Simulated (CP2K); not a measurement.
# GaSiH4OF (SMILES [F][GaH][O][SiH3]): BLYP-D3(BJ)/DZVP-MOLOPT-SR-GTH (core potential)

Aim: the energy change on altering one bond length of GaSiH4OF at BLYP-D3(BJ)/DZVP-MOLOPT-SR-GTH (core potential), from 2 runs. 

The calculation is run with CP2K 2026.2.

## 1. The system as given

GaSiH4OF has 8 atoms, charge 0, and is taken as a singlet. SMILES: `[F][GaH][O][SiH3]`. Geometry: relaxed at PBE0-D4/def2-TZVP. This is one conformer, not always the lowest.

Bond lengths: F1–Ga2 1.751 Å, Ga2–O3 1.763 Å, O3–Si4 1.639 Å, Ga2–H5 1.537 Å, Si4–H6 1.485 Å, Si4–H7 1.487 Å, Si4–H8 1.487 Å. Angles: F1–Ga2–O3 113.0°, Ga2–O3–Si4 138.2°, F1–Ga2–H5 121.9°, O3–Ga2–H5 125.1°, O3–Si4–H6 108.0°, O3–Si4–H7 111.0°, O3–Si4–H8 111.0°, H6–Si4–H7 109.1°, H6–Si4–H8 109.1°, H7–Si4–H8 108.7°.

## 2. The energy at BLYP-D3(BJ)/DZVP-MOLOPT-SR-GTH (core potential)

File molecule.inp:

```
&GLOBAL
  PROJECT molecule
  RUN_TYPE ENERGY
  PRINT_LEVEL MEDIUM
&END

&FORCE_EVAL
  METHOD Quickstep
  &DFT
    BASIS_SET_FILE_NAME BASIS_MOLOPT
    POTENTIAL_FILE_NAME GTH_POTENTIALS
    &QS
      METHOD GPW
      EPS_DEFAULT 1.0E-10
    &END
    ! real-space grids
    &MGRID
      CUTOFF 400
      REL_CUTOFF 50
      NGRIDS 4
    &END
    &POISSON
      PERIODIC NONE
      POISSON_SOLVER MULTIPOLE
    &END
    ! SCF settings
    &SCF
      SCF_GUESS ATOMIC
      EPS_SCF 1.0E-06
      MAX_SCF 40
      &OT
        MINIMIZER DIIS
        PRECONDITIONER FULL_ALL
      &END
      &OUTER_SCF
        EPS_SCF 1.0E-06
        MAX_SCF 5
      &END
    &END
    &XC
      &XC_FUNCTIONAL BLYP
      &END
      &VDW_POTENTIAL
        POTENTIAL_TYPE PAIR_POTENTIAL
        &PAIR_POTENTIAL
          TYPE DFTD3(BJ)
          PARAMETER_FILE_NAME dftd3.dat
          REFERENCE_FUNCTIONAL BLYP
          R_CUTOFF 15
        &END
      &END
    &END
    ! extra output
    &PRINT
      &MOMENTS
        PERIODIC F
        REFERENCE COM
        MAX_MOMENT 1
      &END
      &MO_CUBES
        NLUMO 1
        NHOMO -1
        WRITE_CUBE F
      &END
      &HIRSHFELD OFF
      &END
    &END
  &END
  &SUBSYS
    &CELL
      ABC 11.6 10.9 10.4
      PERIODIC NONE
    &END
    &COORD
      F      6.479200     6.877050     6.884700
      Ga     6.946000     6.625250     5.216000
      O      5.944300     5.429850     4.394500
      Si     4.669300     4.459250     4.739400
      H      8.115200     7.389250     4.575400
      H      4.334600     3.687850     3.515300
      H      5.003500     3.510750     5.835400
      H      3.484800     5.261250     5.147300
    &END
    &KIND F
      BASIS_SET DZVP-MOLOPT-SR-GTH-q7
      POTENTIAL GTH-BLYP-q7
    &END
    &KIND Ga
      BASIS_SET DZVP-MOLOPT-SR-GTH-q13
      POTENTIAL GTH-BLYP-q13
    &END
    &KIND O
      BASIS_SET DZVP-MOLOPT-SR-GTH-q6
      POTENTIAL GTH-BLYP-q6
    &END
    &KIND Si
      BASIS_SET DZVP-MOLOPT-SR-GTH-q4
      POTENTIAL GTH-BLYP-q4
    &END
    &KIND H
      BASIS_SET DZVP-MOLOPT-SR-GTH-q1
      POTENTIAL GTH-BLYP-q1
    &END
  &END
&END
```

On the command line:

```bash
OMP_NUM_THREADS=1 cp2k.psmp molecule.inp > molecule.out
```

The log of the run:

```text
CP2K| version string:                                       CP2K version 2026.2
[...]
 GLOBAL| Method name                                                        CP2K
[...]
 GLOBAL| Run type                                                         ENERGY
[...]
 DFT| Spin restricted Kohn-Sham (RKS) calculation                            RKS
 DFT| Multiplicity                                                             1
[...]
 DFT| Charge                                                                   0
[...]
 FUNCTIONAL| BECKE88:
 FUNCTIONAL| LYP:
[...]
 QS| Method:                                                                 GPW
[...]
 QS| Density cutoff [a.u.]:                                                200.0
[...]
 QS| Relative density cutoff [a.u.]:                                        25.0
[...]
                             - Atoms:                                          8
[...]
                             - Spherical basis functions:                     84
[...]
 Number of electrons:                                                         34
[...]
     1 OT DIIS     0.15E+00    1.1     0.27177004      -116.8921392356 -1.17E+02
[...]
    10 OT DIIS     0.15E+00    1.1     0.00000077      -120.9815154701 -5.10E-09
  *** SCF run converged in    10 steps ***
[...]
  Overlap energy of the core charge distribution:               0.00000025877501
  Self energy of the core charge distribution:               -219.55355940327615
  Core Hamiltonian energy:                                     63.78183416684981
  Hartree energy:                                              55.76772130657202
  Exchange-correlation energy:                                -20.96665413383451
  Dispersion energy:                                           -0.01085766519337
  Total energy:                                              -120.98151547010720
[...]
                     Mulliken Population Analysis
 #  Atom  Element  Kind  Atomic population                           Net charge
       1     F        1          7.374792                             -0.374792
       2     Ga       2         12.501951                              0.498049
       3     O        3          6.459849                             -0.459849
       4     Si       4          3.866443                              0.133557
       5     H        5          0.897877                              0.102123
       6     H        5          0.964491                              0.035509
       7     H        5          0.968861                              0.031139
       8     H        5          0.965736                              0.034264
 # Total charge                             34.000000                  0.000000
[...]
  Dipole moment [Debye]
    X=  0.1113196E+01 Y=  0.4565042E+00 Z= -0.1347877E+01  Total=      1.8067580
[...]
 HOMO - LUMO gap [eV] :    5.442400
 ENERGY| Total FORCE_EVAL ( QS ) energy [hartree]           -120.981515470107198
[...]
```

Wall time 61 s (1 thread of Arm Neoverse V2, shared host); peak memory 0.99 GiB.

## 3. The distorted shape at the same level

File job.inp:

```
&GLOBAL
  PROJECT_NAME job
  RUN_TYPE ENERGY
  PRINT_LEVEL MEDIUM
&END
&FORCE_EVAL
  METHOD QS
  &DFT
    BASIS_SET_FILE_NAME BASIS_MOLOPT
    POTENTIAL_FILE_NAME GTH_POTENTIALS
    &QS
      METHOD GPW
      EPS_DEFAULT 1.0E-10
    &END
    &MGRID
      CUTOFF 400
      REL_CUTOFF 50
      NGRIDS 4
    &END
    &POISSON
      PERIODIC NONE
      POISSON_SOLVER MULTIPOLE
    &END
    &SCF
      SCF_GUESS ATOMIC
      EPS_SCF 1.0E-06
      MAX_SCF 50
      &OT
        MINIMIZER DIIS
        PRECONDITIONER FULL_ALL
      &END
      &OUTER_SCF
        EPS_SCF 1.0E-06
        MAX_SCF 8
      &END
    &END
    &XC
      &XC_FUNCTIONAL BLYP
      &END
      &VDW_POTENTIAL
        POTENTIAL_TYPE PAIR_POTENTIAL
        &PAIR_POTENTIAL
          TYPE DFTD3(BJ)
          PARAMETER_FILE_NAME dftd3.dat
          REFERENCE_FUNCTIONAL BLYP
          R_CUTOFF 15
        &END
      &END
    &END
    &PRINT
      &MOMENTS
        PERIODIC F
        REFERENCE COM
        MAX_MOMENT 1
      &END
      &MO_CUBES
        NLUMO 3
        NHOMO -1
        WRITE_CUBE F
      &END
      &HIRSHFELD OFF
      &END
    &END
  &END
  &SUBSYS
    &CELL
      ABC 11.8 11 10.3
      PERIODIC NONE
    &END
    &COORD
      UNIT bohr
      F      1.9811473     3.0568418     3.3910323
      Ga     2.8632715     2.5810087     0.2376463
      O      0.9703328     0.3220301    -1.3147637
      Si    -1.8005311    -1.7873030    -0.5652171
      H      5.0727392     4.0247595    -0.9729123
      H     -2.4330224    -3.2450377    -2.8784308
      H     -1.1689846    -3.5797082     1.5059227
      H     -4.0389116    -0.2717426     0.2056022
    &END
    &TOPOLOGY
      &CENTER_COORDINATES
      &END
    &END
    &KIND F
      BASIS_SET DZVP-MOLOPT-SR-GTH-q7
      POTENTIAL GTH-BLYP-q7
    &END
    &KIND Ga
      BASIS_SET DZVP-MOLOPT-SR-GTH-q13
      POTENTIAL GTH-BLYP-q13
    &END
    &KIND O
      BASIS_SET DZVP-MOLOPT-SR-GTH-q6
      POTENTIAL GTH-BLYP-q6
    &END
    &KIND Si
      BASIS_SET DZVP-MOLOPT-SR-GTH-q4
      POTENTIAL GTH-BLYP-q4
    &END
    &KIND H
      BASIS_SET DZVP-MOLOPT-SR-GTH-q1
      POTENTIAL GTH-BLYP-q1
    &END
  &END
&END
```

On the command line:

```bash
OMP_NUM_THREADS=1 cp2k.psmp -i job.inp -o job.out
```

The log of the run:

```text
CP2K| version string:                                       CP2K version 2026.2
[...]
 GLOBAL| Method name                                                        CP2K
[...]
 GLOBAL| Run type                                                         ENERGY
[...]
 DFT| Spin restricted Kohn-Sham (RKS) calculation                            RKS
 DFT| Multiplicity                                                             1
[...]
 DFT| Charge                                                                   0
[...]
 FUNCTIONAL| BECKE88:
 FUNCTIONAL| LYP:
[...]
 QS| Method:                                                                 GPW
[...]
 QS| Density cutoff [a.u.]:                                                200.0
[...]
 QS| Relative density cutoff [a.u.]:                                        25.0
[...]
                             - Atoms:                                          8
[...]
                             - Spherical basis functions:                     84
[...]
 Number of electrons:                                                         34
[...]
     1 OT DIIS     0.15E+00    1.1     0.27516935      -116.9224422102 -1.17E+02
[...]
    11 OT DIIS     0.15E+00    1.2     0.00000027      -120.9654618279 -2.97E-10
  *** SCF run converged in    11 steps ***
[...]
  Overlap energy of the core charge distribution:               0.00000025314243
  Self energy of the core charge distribution:               -219.55355940327615
  Core Hamiltonian energy:                                     63.47963864176405
  Hartree energy:                                              56.00456331624354
  Exchange-correlation energy:                                -20.88572149501461
  Dispersion energy:                                           -0.01038314072210
  Total energy:                                              -120.96546182786284
[...]
                     Mulliken Population Analysis
 #  Atom  Element  Kind  Atomic population                           Net charge
       1     F        1          7.379994                             -0.379994
       2     Ga       2         12.537318                              0.462682
       3     O        3          6.523690                             -0.523690
       4     Si       4          3.778707                              0.221293
       5     H        5          0.897611                              0.102389
       6     H        5          0.959698                              0.040302
       7     H        5          0.964035                              0.035965
       8     H        5          0.958947                              0.041053
 # Total charge                             34.000000                 -0.000000
[...]
  Dipole moment [Debye]
    X=  0.7646864E-01 Y= -0.5233741E+00 Z= -0.1325755E+01  Total=      1.4273729
[...]
 HOMO - LUMO gap [eV] :    5.348995
 ENERGY| Total FORCE_EVAL ( QS ) energy [hartree]           -120.965461827862839
[...]
```

Wall time 73 s (1 thread of Arm Neoverse V2, shared host); peak memory 0.99 GiB.

## 4. Summary of results

Level: BLYP-D3(BJ)/DZVP-MOLOPT-SR-GTH (core potential).

```
                                                          quantity          value
                                         first shape: total energy  -120.98152 Eh
                                        first shape: dipole moment         1.81 D
                                          first shape: HOMO energy       -7.29 eV
                                          first shape: LUMO energy       -1.84 eV
                                        first shape: HOMO–LUMO gap        5.44 eV
                                    first shape: dispersion energy  -28.51 kJ/mol
                                     distorted shape: total energy  -120.96546 Eh
                                    distorted shape: dipole moment         1.43 D
                                      distorted shape: HOMO energy       -7.16 eV
                                      distorted shape: LUMO energy       -1.81 eV
                                    distorted shape: HOMO–LUMO gap        5.35 eV
                                distorted shape: dispersion energy  -27.26 kJ/mol
energy change with the O3–Si4 bond stretched from 1.639 to 1.885 Å       0.437 eV
```

**Reading.** With the O3–Si4 bond stretched from 1.639 to 1.885 Å the energy rises by 0.44 eV (10.1 kcal/mol). The first shape isn't relaxed at this level, so the change isn't measured from a minimum.
